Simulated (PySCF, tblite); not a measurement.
**C8H9BrO: geometry, infrared bands and NMR shifts**

What infrared bands and NMR shifts should C8H9BrO (`C=CC1(C=C)C[C@H]1C(=O)Br`) show?

The runs use tblite 0.8.0 and PySCF 2.14.0, with density-fitted response routines of our own; the level of theory stands in each step. All values are computed, except where a source is named. Atoms count from 0, in the outputs and in this text.

## Step 1: The starting structure

19 atoms, charge 0, multiplicity 1; geometry from: force field or distance geometry start.

Bonds of the start (Å): C0–C1 1.33, C1–C2 1.51, C2–C3 1.47, C3–C4 1.32, C2–C5 1.48, C5–C6 1.51, C6–C7 1.48, C7–O8 1.21, C7–Br9 1.93, C6–C2 1.48, C0–H10 1.07, C0–H11 1.09, C1–H12 1.07, C3–H13 1.11, C4–H14 1.09, C4–H15 1.10, C5–H16 1.12, C5–H17 1.09, C6–H18 1.12.

## Step 2: Relaxing the molecule with GFN2-xTB

What the job is given:

```
{"job": {"kind": "relax", "xc": "GFN2-xTB", "basis": "xTB"}, "charge": 0, "multiplicity": 1}
C     -1.933400    -1.761500    -0.420200
C     -1.058300    -1.048400    -1.121800
C     -0.176900    -0.019000    -0.449700
C     -0.849300     0.765800     0.593300
C     -0.667700     2.054400     0.836900
C      0.850000     0.684800    -1.257100
C      1.235400    -0.452200    -0.344300
C      2.055900    -0.219800     0.867400
O      1.923700     0.713700     1.626000
Br     3.417800    -1.526900     1.245000
H     -2.117700    -1.657900     0.631300
H     -2.531600    -2.490100    -0.968200
H     -0.967900    -1.240000    -2.169900
H     -1.550600     0.231600     1.261200
H     -0.001900     2.689000     0.248900
H     -1.218000     2.533400     1.659300
H      0.803300     0.486900    -2.357300
H      1.282900     1.638000    -0.952900
H      1.494800    -1.372600    -0.920100
```

Command:

```bash
OMP_NUM_THREADS=1 python probes_run.py task.json out
```

The driver reads the jobs from task.json and runs them one after another.

Standard output:

```text
step      E/eV     max force
  0    -810.02591    2.953
  1    -810.21181    2.336
  2    -810.27411    1.216
  3    -810.31665    0.496
  4    -810.34361    0.393
  5    -810.36315    0.484
  6    -810.38188    0.352
  7    -810.39439    0.201
  8    -810.40018    0.130
  9    -810.40317    0.132
 10    -810.40622    0.127
 11    -810.40917    0.158
 12    -810.41209    0.158
 13    -810.41516    0.132
 14    -810.41859    0.152
 15    -810.42153    0.131
 16    -810.42395    0.118
 17    -810.42598    0.124
 18    -810.42797    0.101
 19    -810.42993    0.095
 20    -810.43163    0.089
 21    -810.43311    0.103
 22    -810.43462    0.105
 23    -810.43630    0.113
 24    -810.43793    0.109
 25    -810.43933    0.081
 26    -810.44058    0.089
 27    -810.44195    0.093
 28    -810.44345    0.093
 29    -810.44490    0.094
 30    -810.44632    0.094
 31    -810.44792    0.112
 32    -810.44987    0.111
 33    -810.45197    0.116
 34    -810.45380    0.099
 35    -810.45520    0.078
 36    -810.45643    0.088
 37    -810.45765    0.100
 38    -810.45868    0.086
 39    -810.45931    0.091
 40    -810.45978    0.128
 41    -810.46026    0.051
 42    -810.46104    0.075
 43    -810.46155    0.093
 44    -810.46234    0.076
 45    -810.46298    0.055
 46    -810.46367    0.053
 47    -810.46434    0.082
 48    -810.46506    0.080
 49    -810.46564    0.050
 50    -810.46603    0.046
 51    -810.46629    0.069
 52    -810.46653    0.063
 53    -810.46679    0.042
 54    -810.46707    0.048
 55    -810.46738    0.074
 56    -810.46777    0.110
 57    -810.46823    0.106
 58    -810.46867    0.072
 59    -810.46903    0.048
 60    -810.46934    0.052
 61    -810.46968    0.103
 62    -810.47002    0.077
 63    -810.47033    0.044
 64    -810.47056    0.037
 65    -810.47082    0.050
 66    -810.47114    0.062
 67    -810.47149    0.062
 68    -810.47182    0.056
 69    -810.47213    0.052
 70    -810.47250    0.053
 71    -810.47293    0.054
 72    -810.47338    0.051
 73    -810.47385    0.050
 74    -810.47441    0.057
 75    -810.47507    0.071
 76    -810.47578    0.080
 77    -810.47642    0.074
 78    -810.47696    0.073
 79    -810.47770    0.066
 80    -810.47871    0.078
 81    -810.47972    0.061
 82    -810.48039    0.081
 83    -810.48119    0.075
 84    -810.48203    0.081
 85    -810.48292    0.068
 86    -810.48378    0.079
 87    -810.48473    0.092
 88    -810.48624    0.085
 89    -810.48797    0.118
 90    -810.48975    0.100
 91    -810.49093    0.096
 92    -810.49224    0.083
 93    -810.49360    0.100
 94    -810.49612    0.097
 95    -810.49747    0.082
 96    -810.49891    0.090
 97    -810.50015    0.111
 98    -810.50153    0.115
 99    -810.50334    0.131
100    -810.50568    0.123
101    -810.50832    0.069
102    -810.50947    0.080
103    -810.51047    0.090
104    -810.51119    0.102
105    -810.51210    0.086
106    -810.51344    0.091
107    -810.51491    0.070
108    -810.51614    0.086
109    -810.51754    0.079
110    -810.51894    0.082
111    -810.52003    0.084
112    -810.52071    0.065
113    -810.52117    0.059
114    -810.52156    0.056
115    -810.52194    0.044
116    -810.52232    0.049
117    -810.52258    0.055
118    -810.52276    0.027
119    -810.52290    0.027
120    -810.52297    0.020
121    -810.52302    0.018
122    -810.52307    0.017
123    -810.52311    0.017
124    -810.52315    0.016
125    -810.52318    0.014
126    -810.52320    0.012
127    -810.52322    0.011
128    -810.52325    0.013
129    -810.52328    0.014
130    -810.52332    0.016
131    -810.52336    0.014
132    -810.52338    0.010
```

Step by step: (not every step is listed)

```
step  energy from step 0 (eV)  largest force (eV/Å)
   0                   0.0000                2.9534
   1                  -0.1859                2.3358
   2                  -0.2482                1.2155
   3                  -0.2907                0.4957
   4                  -0.3177                0.3933
   5                  -0.3372                0.4843
   6                  -0.3560                0.3519
   7                  -0.3685                0.2006
   8                  -0.3743                0.1300
  19                  -0.4040                0.0950
  30                  -0.4204                0.0936
  41                  -0.4343                0.0510
  52                  -0.4406                0.0633
  63                  -0.4444                0.0438
  74                  -0.4485                0.0569
  85                  -0.4570                0.0676
  96                  -0.4730                0.0899
 107                  -0.4890                0.0704
 118                  -0.4968                0.0270
 127                  -0.4973                0.0114
 128                  -0.4973                0.0127
 129                  -0.4974                0.0139
 130                  -0.4974                0.0162
 131                  -0.4975                0.0142
 132                  -0.4975                0.0103
```

Close pairs (by a distance rule), those that changed most:

```
  bond  before (Å)  after (Å)  change (Å)
 C2–C6       1.481      1.552      +0.071
C7–Br9       1.925      1.992      +0.067
C5–H16       1.119      1.079      -0.039
C6–H18       1.116      1.081      -0.035
 C6–C7       1.482      1.447      -0.034
 C1–C2       1.513      1.480      -0.033
 C7–O8       1.210      1.183      -0.027
C4–H15       1.099      1.076      -0.024
```

The end geometry stands in the next job.

## Step 3: Harmonic vibrations with GFN2-xTB

What the job is given:

```
{"job": {"kind": "ir", "xc": "GFN2-xTB", "basis": "xTB"}, "charge": 0, "multiplicity": 1}
C     -2.207070    -1.380558    -0.620467
C     -0.963872    -1.132044    -0.997359
C     -0.090731    -0.100139    -0.395725
C     -0.626389     0.567884     0.819396
C     -0.929204     1.849906     0.896612
C      0.855351     0.624455    -1.291850
C      1.418643    -0.463066    -0.406000
C      2.202958    -0.062542     0.742600
O      2.232717     0.957954     1.341227
Br     3.370231    -1.552662     1.364581
H     -2.683775    -0.836123     0.176407
H     -2.797078    -2.137671    -1.106316
H     -0.520946    -1.688110    -1.813403
H     -0.780630    -0.089376     1.665816
H     -0.798781     2.519502     0.063026
H     -1.324749     2.281695     1.798985
H      0.829378     0.427231    -2.352831
H      1.122267     1.636428    -1.028006
H      1.681874    -1.413515    -0.848990
```

Standard output:

```text
mode    cm-1     km/mol
  1      31.7      0.16
  2      47.1      0.17
  3      75.4      0.13
  4     120.2      1.34
  5     131.3      1.39
  6     235.2      1.61
  7     244.6      0.25
  8     263.1      0.58
  9     294.5      2.81
 10     336.1      0.51
 11     355.0      3.08
 12     441.8      2.68
 13     495.8      0.62
 14     588.1      8.46
 15     653.8     10.58
 16     674.9     60.73
 17     700.3     43.87
 18     732.5      1.09
 19     850.8     10.71
 20     888.7     94.49
 21     898.7     13.65
 22     908.4     16.11
 23     914.8     62.31
 24     975.1     10.32
 25    1015.6     10.15
 26    1018.8     97.91
 27    1024.7      3.76
 28    1030.5     13.64
 29    1069.9      5.21
 30    1081.8     22.85
 31    1116.3     94.14
 32    1222.9     15.52
 33    1271.3      4.87
 34    1288.2     17.34
 35    1319.6     55.15
 36    1359.1     50.74
 37    1404.2      0.80
 38    1410.4      1.21
 39    1441.8     19.14
 40    1693.7      3.80
 41    1709.7      2.41
 42    1836.7    404.94
 43    3053.5     19.24
 44    3056.0     28.72
 45    3074.2     18.11
 46    3091.1      7.67
 47    3109.4      8.96
 48    3111.8     11.19
 49    3115.6      8.66
 50    3139.5     24.76
 51    3142.8     30.76
```

The strongest bands and the atoms that carry them (share of the mass-weighted mode):

```
cm⁻¹  km/mol                                 atoms
 675    60.7             C7 28 %, C6 15 %, C1 14 %
 889    94.5  H16 23 %, H18 15 %, C5 15 %, C2 11 %
 915    62.3           H16 21 %, H17 18 %, C5 13 %
1019    97.9          H18 19 %, H14 14 %, H13 14 %
1116    94.1                     H18 34 %, C6 26 %
1320    55.1  H12 28 %, H18 26 %, C2 17 %, C6 12 %
1359    50.7  C2 25 %, C6 17 %, H16 16 %, H17 13 %
1837   404.9                      C7 61 %, O8 37 %
```

## Step 4: Shielding tensors: PBE0/pcSseg-1

Same as in step 3 but for these lines:

```diff
@@ -1,2 +1,2 @@
-{"job": {"kind": "ir", "xc": "GFN2-xTB", "basis": "xTB"}, "charge": 0, "multiplicity": 1}
+{"job": {"kind": "nmr", "xc": "PBE0", "basis": "pcSseg-1"}, "charge": 0, "multiplicity": 1}
 C     -2.207070    -1.380558    -0.620467
```

Level: GIAO PBE0/pcSseg-1 NMR shielding, non-relativistic, gas phase.

Standard output:

```text
coarse grid: 76200 points
cycle   1  E = -2958.3511893442  dE =  4.581e-01  |g| = 1.074e+00  |ddm| = 4.192e+00
cycle   2  E = -2957.7114279707  dE =  6.398e-01  |g| = 2.033e+00  |ddm| = 2.145e+00
cycle   3  E = -2958.4769469807  dE = -7.655e-01  |g| = 3.919e-01  |ddm| = 1.883e+00
cycle   4  E = -2958.5055136068  dE = -2.857e-02  |g| = 1.175e-01  |ddm| = 4.470e-01
cycle   5  E = -2958.5084479289  dE = -2.934e-03  |g| = 4.653e-02  |ddm| = 1.610e-01
cycle   6  E = -2958.5089328419  dE = -4.849e-04  |g| = 1.290e-02  |ddm| = 6.251e-02
cycle   7  E = -2958.5089755701  dE = -4.273e-05  |g| = 2.453e-03  |ddm| = 1.806e-02
cycle   8  E = -2958.5089767001  dE = -1.130e-06  |g| = 1.349e-03  |ddm| = 3.868e-03
final grid: 162296 points
cycle   9  E = -2958.5089415178  dE =  8.581e-07  |g| = 2.387e-03  |ddm| = 4.591e-03
cycle  10  E = -2958.5089381698  dE =  3.348e-06  |g| = 4.383e-03  |ddm| = 6.110e-03
cycle  11  E = -2958.5089429031  dE = -4.733e-06  |g| = 2.174e-04  |ddm| = 4.028e-03
cycle  12  E = -2958.5089429146  dE = -1.152e-08  |g| = 2.656e-05  |ddm| = 1.981e-04
cycle  13  E = -2958.5089429147  dE = -1.323e-10  |g| = 1.275e-05  |ddm| = 3.570e-05
converged SCF energy = -2958.5089429147

GIAO shielding tensors (ppm)
atom      isotropic    diamagn.    paramagn.     s11        s22        s33       span
  0 C       62.313     255.374    -193.060    -51.186     69.330    168.796    219.982
  1 C       38.272     250.370    -212.098    -79.129     55.233    138.713    217.842
  2 C      138.202     253.013    -114.811     99.012    144.404    171.189     72.177
  3 C       45.316     253.633    -208.317    -74.637     52.978    157.607    232.244
  4 C       54.526     255.414    -200.888    -68.919     66.773    165.723    234.641
  5 C      159.666     252.951     -93.286    136.778    163.761    178.457     41.678
  6 C      143.164     257.268    -114.105    113.035    123.888    192.568     79.533
  7 C        0.590     246.669    -246.079    -94.794     37.387     59.178    153.973
  8 O     -257.363     399.549    -656.913   -654.600   -326.020    208.530    863.131
  9 Br    1462.838    3123.291   -1660.453    589.740    961.710   2837.063   2247.323
 10 H       26.032      32.196      -6.164     22.485     24.206     31.406      8.921
 11 H       26.067      27.972      -1.905     23.247     25.046     29.908      6.661
 12 H       26.139      32.037      -5.898     23.480     24.023     30.912      7.432
 13 H       25.481      32.830      -7.349     23.580     24.892     27.972      4.392
 14 H       25.997      32.525      -6.528     21.265     25.181     31.544     10.279
 15 H       25.814      29.802      -3.988     22.139     25.368     29.934      7.794
 16 H       30.388      32.386      -1.998     25.240     27.020     38.903     13.663
 17 H       29.714      32.952      -3.239     25.648     27.450     36.043     10.395
 18 H       29.130      33.650      -4.520     21.630     30.815     34.944     13.314
```

Run time: 77 s. Hardware: 1 thread of Arm Neoverse V1, shared host; peak memory 1.1 GiB.

Shifts follow as δ = σ(reference) − σ, with reference shieldings (ppm) from runs at the same level and on the same kind of geometry: ¹H TMS 31.72, ¹³C TMS 186.9, ¹⁷O H2O 336.1, ⁷⁹Br HBr 2622. The references are single molecules in the gas phase, so shifts against H2O, NH3, PH3, H3PO4 or CFCl3 are not on the usual liquid scales and can be off by tens of ppm.

```
atoms                               environment  σ (ppm)  δ (ppm)  δ scaled to CDCl3
   C7                           carbonyl carbon      0.6    186.3              165.1
   C1                                 alkene CH     38.3    148.7              143.2
   C3                                 alkene CH     45.3    141.6              136.3
   C4                      terminal =CH2 carbon     54.5    132.4              127.3
   C0                      terminal =CH2 carbon     62.3    124.6              119.7
   C2                three-membered-ring carbon    138.2     48.7               45.6
   C6                three-membered-ring carbon    143.2     43.8               40.8
   C5                three-membered-ring carbon    159.7     27.3               24.7
  H13                  hydrogen on an alkene CH    25.48     6.24               5.98
  H15        hydrogen on a terminal =CH2 carbon    25.81     5.90               5.67
  H14        hydrogen on a terminal =CH2 carbon    26.00     5.72               5.50
  H10        hydrogen on a terminal =CH2 carbon    26.03     5.68               5.46
  H11        hydrogen on a terminal =CH2 carbon    26.07     5.65               5.43
  H12                  hydrogen on an alkene CH    26.14     5.58               5.36
  H18  hydrogen on a three-membered-ring carbon    29.13     2.59               2.54
  H17  hydrogen on a three-membered-ring carbon    29.71     2.00               1.99
  H16  hydrogen on a three-membered-ring carbon    30.39     1.33               1.36
   O8                           carbonyl oxygen   -257.4    593.4                  –
  Br9                       bromine bonded to C     1463     1159                  –
```

The scaled column applies a straight-line fit of computed shieldings to shifts measured in CDCl3, with any fitted terms for Cl, Br or S neighbours (root-mean-square error 0.16 ppm for H, 1.9 ppm for C).

Charges from the same density, by scheme (e):

```
atoms  Mulliken    IAO  Hirshfeld  ESP fit
   C0     -0.10  -0.31      -0.10    -0.34
   C1     -0.06  -0.14      -0.04    -0.34
   C2     -0.42   0.04       0.03     0.24
   C3     -0.15  -0.15      -0.04    -0.10
   C4     -0.08  -0.29      -0.08    -0.36
   C5      0.00  -0.26      -0.07    -0.21
   C6     -0.18  -0.19      -0.05    -0.10
   C7      0.34   0.34       0.17     0.27
   O8     -0.29  -0.34      -0.19    -0.30
  Br9     -0.20  -0.13      -0.10    -0.15
```

Mayer bond orders: C0–C1 1.99, C1–C2 1.03, C2–C3 1.04, C3–C4 1.97, C2–C5 0.94, C5–C6 0.88, C6–C7 0.94, C7–O8 2.06, C7–Br9 0.92, C6–C2 0.81.

Ring of atoms C2, C5, C6: NICS(0) -41.9, NICS(1) -7.8, NICS(1)zz -19.6 ppm (means of both faces).

In rings of three or four atoms NICS is ruled by the nearby σ bonds, so it says little on aromaticity.

The fields below are evaluated on a grid from the run's orbitals.

Frontier orbitals at PBE0/pcSseg-1, with the share of their density that lies nearest to each atom:

```
orbital  energy (eV)                                      lies on
   HOMO        -7.51  C0 20 %; C1 13 %; C2, C4, C6 about 9 % each
   LUMO        -1.31                     C7 36 %; O8 22 %; C2 8 %
```

ELF in a plane through or near 7 of the atoms.

Values, 10 rows by 14 columns:
```
0.00 0.00 0.00 0.00 0.00 0.00 0.00 0.00 0.00 0.00 0.00 0.00 0.00 0.00
0.00 0.00 0.00 0.00 0.00 0.00 0.00 0.15 0.01 0.00 0.00 0.00 0.00 0.00
0.00 0.00 0.00 0.00 0.00 0.02 0.54 1.00 0.89 0.02 0.00 0.00 0.00 0.00
0.00 0.00 0.00 0.14 0.24 0.01 0.57 0.53 0.42 0.20 0.00 0.00 0.00 0.00
0.00 0.00 0.22 0.87 0.28 0.32 0.39 0.19 0.48 0.24 0.99 0.38 0.00 0.00
0.00 0.00 0.02 0.27 0.16 0.78 0.51 0.49 0.23 0.58 0.74 0.22 0.01 0.00
0.00 0.12 0.61 0.66 0.20 0.38 0.75 0.06 0.60 0.57 0.94 1.00 0.39 0.00
0.00 0.01 0.37 0.61 0.24 0.14 0.77 0.01 0.16 0.03 0.02 0.10 0.00 0.00
0.00 0.00 0.00 0.00 0.00 0.00 0.00 0.00 0.00 0.00 0.00 0.00 0.00 0.00
0.00 0.00 0.00 0.00 0.00 0.00 0.00 0.00 0.00 0.00 0.00 0.00 0.00 0.00
```
The map spans 11.9 Å across and 11.6 Å up, centred on the molecule. Atoms in the plane (x, y in Å): C0 (2.5, -0.7), C3 (0.3, 1.1), C7 (-2.3, -0.3), O8 (-2.7, 0.8), H10 (2.7, 0.3), H11 (3.4, -1.3), H15 (0.3, 3.2).

On the surface of density 0.002 e/bohr³ the electrostatic potential runs from -1.33 V near O8 to 1.27 V near H18.

## Step 5: What came out

| quantity | value |
| --- | --- |
| strongest single infrared mode (GFN2-xTB) | 1837 cm⁻¹, 405 km/mol |
| zero-point energy (GFN2-xTB) | 90.2 kcal/mol |
| ¹³C shifts against TMS (PBE0/pcSseg-1) | 186.3, 148.7, 141.6, 132.4, 124.6, 48.7, 43.8, 27.3 ppm |
| ¹H shifts against TMS (PBE0/pcSseg-1) | 6.24, 5.90, 5.72, 5.68, 5.65, 5.58, 2.59, 2.00, 1.33 ppm |
| ¹⁷O shifts against H2O (PBE0/pcSseg-1) | 593.4 ppm |
| ⁷⁹Br shifts against HBr (PBE0/pcSseg-1) | 1159 ppm |
| surface potential, least and greatest | -1.33 V and 1.27 V |

In words: Relaxing lowered the energy by 0.497 eV in 132 steps; the close pair that moved most is C2–C6, from 1.481 to 1.552 Å. No mode is imaginary among the 51: a minimum at this level. The strongest single mode, at 1837 cm⁻¹, moves mainly C7 and O8. Unscaled tight-binding wavenumbers are off by several per cent, some by more. Its intensities can rank the bands wrongly. C7 stands next to heavy halogen, whose spin-orbit shielding this run leaves out, so the computed shift lies too far downfield, most of all for carbon beside Br or I. At PBE0/pcSseg-1: The widest tensor belongs to Br9: span 2247 ppm, with a paramagnetic part of -1660 ppm. By nearest atom (PBE0/pcSseg-1), the HOMO sits on C0 20 %; C1 13 % and the LUMO on C7 36 %; O8 22 %. Spin-orbit coupling is left out, which matters for shieldings and couplings at and beside the heavy atoms.
